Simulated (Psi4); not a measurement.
# AlSiNH6O (SMILES O[SiH2][NH][AlH2]): B3LYP/6-31G(d) (Cartesian functions)

Aim: the vertical singlet–triplet gap of AlSiNH6O at B3LYP/6-31G* (Cartesian functions), from 2 runs. 

The results are computed with Psi4 1.11.

2 further runs of the same task are left out: 1 that didn't finish, 1 set aside as unsound or not needed.

## Step 1: The structure to begin with

AlSiNH6O: 10 atoms, total charge 0, spin state singlet. SMILES: `O[SiH2][NH][AlH2]`. The shape is that of a PBE0-D4/def2-TZVP optimisation. This is one conformer, not always the lowest.

Bond lengths: O1–Si2 1.650 Å, Si2–N3 1.711 Å, N3–Al4 1.785 Å, O1–H5 0.958 Å, Si2–H6 1.486 Å, Si2–H7 1.491 Å, N3–H8 1.013 Å, Al4–H9 1.580 Å, Al4–H10 1.583 Å. Some angles: O1–Si2–N3 109.6°, Si2–N3–Al4 128.8°, O1–Si2–H6 111.3°, O1–Si2–H7 107.7°, N3–Si2–H6 106.5°, N3–Si2–H7 112.1°, Si2–O1–H5 117.1°, Si2–N3–H8 114.7°, Al4–N3–H8 116.5°, N3–Al4–H9 118.3°.

## Step 2: Energy and gradient at B3LYP/6-31G(d) (Cartesian functions)

job.json reads:

```json
{
  "schema_name": "qcschema_input",
  "schema_version": 1,
  "molecule": {
    "schema_name": "qcschema_molecule",
    "schema_version": 2,
    "symbols": ["O", "Si", "N", "Al", "H", "H", "H", "H", "H", "H"],
    "geometry": [-3.43438826, -1.31109199, -1.99649565, -1.08961608, 0.7065686, -1.60929077, 1.31014712, -0.7224423, 0.01814137, 2.33059923, -0.17914604, 3.18664516, -4.53496475, -1.03538094, -3.40736518, -1.89010407, 2.91735919, -0.07464418, -0.26985289, 1.57092933, -4.1634446, 2.19094847, -2.13123312, -0.93163498, 0.96073676, 1.94755174, 4.77193641, 4.58334174, -1.85986845, 4.21163261],
    "molecular_charge": 0,
    "molecular_multiplicity": 1,
    "fix_symmetry": "c1"
  },
  "driver": "gradient",
  "model": {
    "method": "b3lyp",
    "basis": "6-31G*"
  },
  "keywords": {
    "puream": false,
    "e_convergence": 1e-09,
    "d_convergence": 1e-08,
    "scf_type": "pk",
    "dft_radial_points": 99,
    "dft_spherical_points": 590,
    "scf_properties": ["WIBERG_LOWDIN_INDICES", "QUADRUPOLE", "LOWDIN_CHARGES"]
  }
}
```

Command:

```
$ psi4 --qcschema job.json -n 1 --memory 2200MB
```

stdout:

```text
[...]
  Running in c1 symmetry.
[...]
  Nuclear repulsion =  207.762866481954291
[...]
  Multiplicity = 1
[...]
  Nalpha       = 24
  Nbeta        = 24
[...]
    Number of basis functions: 80
[...]
   @RKS iter   1:  -665.13216201699822   -2.64929e-01   1.30634e-02 DIIS/ADIIS
[...]
   @RKS iter  11:  -665.59315999391276   -7.04858e-12   8.14240e-09 DIIS
[...]
  @RKS Final Energy:  -665.59315999391276
   => Energetics <=
    Nuclear Repulsion Energy =            207.7628664819542905
    One-Electron Energy =               -1334.1039601287211553
    Two-Electron Energy =                 507.1036405104550226
    DFT Exchange-Correlation Energy =     -46.3557068576007651
    Empirical Dispersion Energy =           0.0000000000000000
    VV10 Nonlocal Energy =                  0.0000000000000000
    Total Energy =                       -665.5931599939126500
[...]
 Multipole Moments:
 ------------------------------------------------------------------------------------
     Multipole            Electronic (a.u.)      Nuclear  (a.u.)        Total (a.u.)
 ------------------------------------------------------------------------------------
 L = 1.  Multiply by 2.5417464519 to convert [e a0] to [Debye]
 Dipole X            :          0.5674376           -0.5649356            0.0025020
 Dipole Y            :         -1.2600008            1.1974702           -0.0625305
 Dipole Z            :          1.0416712           -1.6518771           -0.6102058
 Magnitude           :                                                    0.6134064
 L = 2.  Multiply by 1.3450342976 to convert [e a0^2] to [Debye ang]
 Quadrupole XX       :       -272.4475515          244.4546815          -27.9928700
 Quadrupole XY       :         -0.3439023            0.3070927           -0.0368096
[...]
  -Total Gradient:
     Atom            X                  Y                   Z
    ------   -----------------  -----------------  -----------------
       1        0.003256298968     0.009105286629    -0.004941928319
       2        0.001483867320    -0.010166113890     0.002857161949
       3       -0.003314445602     0.001123880221    -0.000460106845
       4       -0.001792057623    -0.001037403495    -0.006281698069
       5        0.005240959746    -0.001370909606     0.006668305273
       6       -0.001024445847    -0.000588999585     0.000124201622
       7       -0.000861602087    -0.000746057124     0.000734308260
       8       -0.002362957140     0.003574597923     0.002076305235
       9        0.000091056609    -0.000425733698    -0.000517346438
      10       -0.000716507382     0.000535104485    -0.000260107566
[...]
```

Run time: 23 s. Hardware: 1 thread of AMD EPYC 7R43 (Zen 3), shared host; peak memory 1.4 GiB.

## Step 3: The triplet, same level

job.in reads:

```
memory 2200 MB

molecule m {
  0 3
  O     -1.817400    -0.693800    -1.056500
  Si    -0.576600     0.373900    -0.851600
  N      0.693300    -0.382300     0.009600
  Al     1.233300    -0.094800     1.686300
  H     -2.399800    -0.547900    -1.803100
  H     -1.000200     1.543800    -0.039500
  H     -0.142800     0.831300    -2.203200
  H      1.159400    -1.127800    -0.493000
  H      0.508400     1.030600     2.525200
  H      2.425400    -0.984200     2.228700
  units angstrom
  symmetry c1
}

set globals {
  basis 6-31G*
  reference uks
  puream false
  e_convergence 1e-09
  d_convergence 1e-08
  scf_type pk
  dft_radial_points 99
  dft_spherical_points 590
  maxiter 100
}

gradient('b3lyp')
```

Command:

```
$ psi4 -n 1 job.in job.out
```

job.out:

```text
[...]
  Running in c1 symmetry.
[...]
  Nuclear repulsion =  207.762866418243391
[...]
  Multiplicity = 3
[...]
  Nalpha       = 25
  Nbeta        = 23
[...]
    Number of basis functions: 80
[...]
   @UKS iter   1:  -664.88926778465452   -2.20346e-02   1.33548e-02 ADIIS/DIIS
[...]
   @UKS iter  21:  -665.39444770400917   -2.72848e-12   7.97923e-09 DIIS
[...]
   @S^2 Observed:                2.005239178E+00
[...]
  @UKS Final Energy:  -665.39444770400917
   => Energetics <=
    Nuclear Repulsion Energy =            207.7628664182433909
    One-Electron Energy =               -1332.6306001842986007
    Two-Electron Energy =                 505.7530233876785246
    DFT Exchange-Correlation Energy =     -46.2797373256324320
    Empirical Dispersion Energy =           0.0000000000000000
    VV10 Nonlocal Energy =                  0.0000000000000000
    Total Energy =                       -665.3944477040091670
[...]
 Multipole Moments:
 ------------------------------------------------------------------------------------
     Multipole            Electronic (a.u.)      Nuclear  (a.u.)        Total (a.u.)
 ------------------------------------------------------------------------------------
 L = 1.  Multiply by 2.5417464519 to convert [e a0] to [Debye]
 Dipole X            :         -0.0986958           -0.5649356           -0.6636315
 Dipole Y            :         -1.2900074            1.1974702           -0.0925372
 Dipole Z            :         -0.3670498           -1.6518771           -2.0189269
 Magnitude           :                                                    2.1272131
[...]
  -Total Gradient:
     Atom            X                  Y                   Z
    ------   -----------------  -----------------  -----------------
       1       -0.002890505250     0.007229453402    -0.006171966529
       2        0.028480601545    -0.018018841870     0.006962659704
       3        0.004660760779     0.018052178291     0.044459018244
       4       -0.016676525862    -0.010707143087    -0.051999014020
       5        0.005532556405    -0.000457555785     0.007392595256
       6       -0.002074037906     0.001567943625     0.000499090262
       7       -0.006414135622     0.000106273342    -0.001115383142
       8       -0.007908811108     0.002795694543     0.005573865043
       9        0.000434137459    -0.008033039415    -0.002232599382
      10       -0.003144626033     0.007468538841    -0.003370116534
[...]
```

Run time: 56 s. Hardware: 1 thread of AMD EPYC 7R43 (Zen 3), shared host; peak memory 1.4 GiB.

## Step 4: Outcome

Level: B3LYP/6-31G* (Cartesian functions).

```
                                        quantity          value
                           singlet: total energy  -665.59316 Eh
                          singlet: dipole moment         1.56 D
                            singlet: HOMO energy       -7.53 eV
                            singlet: LUMO energy       -0.96 eV
                          singlet: HOMO–LUMO gap        6.57 eV
               singlet: largest force on an atom     0.558 eV/Å
                           triplet: total energy  -665.39445 Eh
                          triplet: dipole moment         5.41 D
     triplet: HOMO energy (highest over α and β)       -2.57 eV
                                   triplet: ⟨S²⟩          2.005
               triplet: largest force on an atom     2.862 eV/Å
vertical energy of the triplet above the singlet       5.407 eV
```

**Reading.** At this shape the triplet lies 5.41 eV (125 kcal/mol) above the singlet. The largest force (singlet) is 0.56 eV/Å: the shape isn't a stationary point for this species at this level.
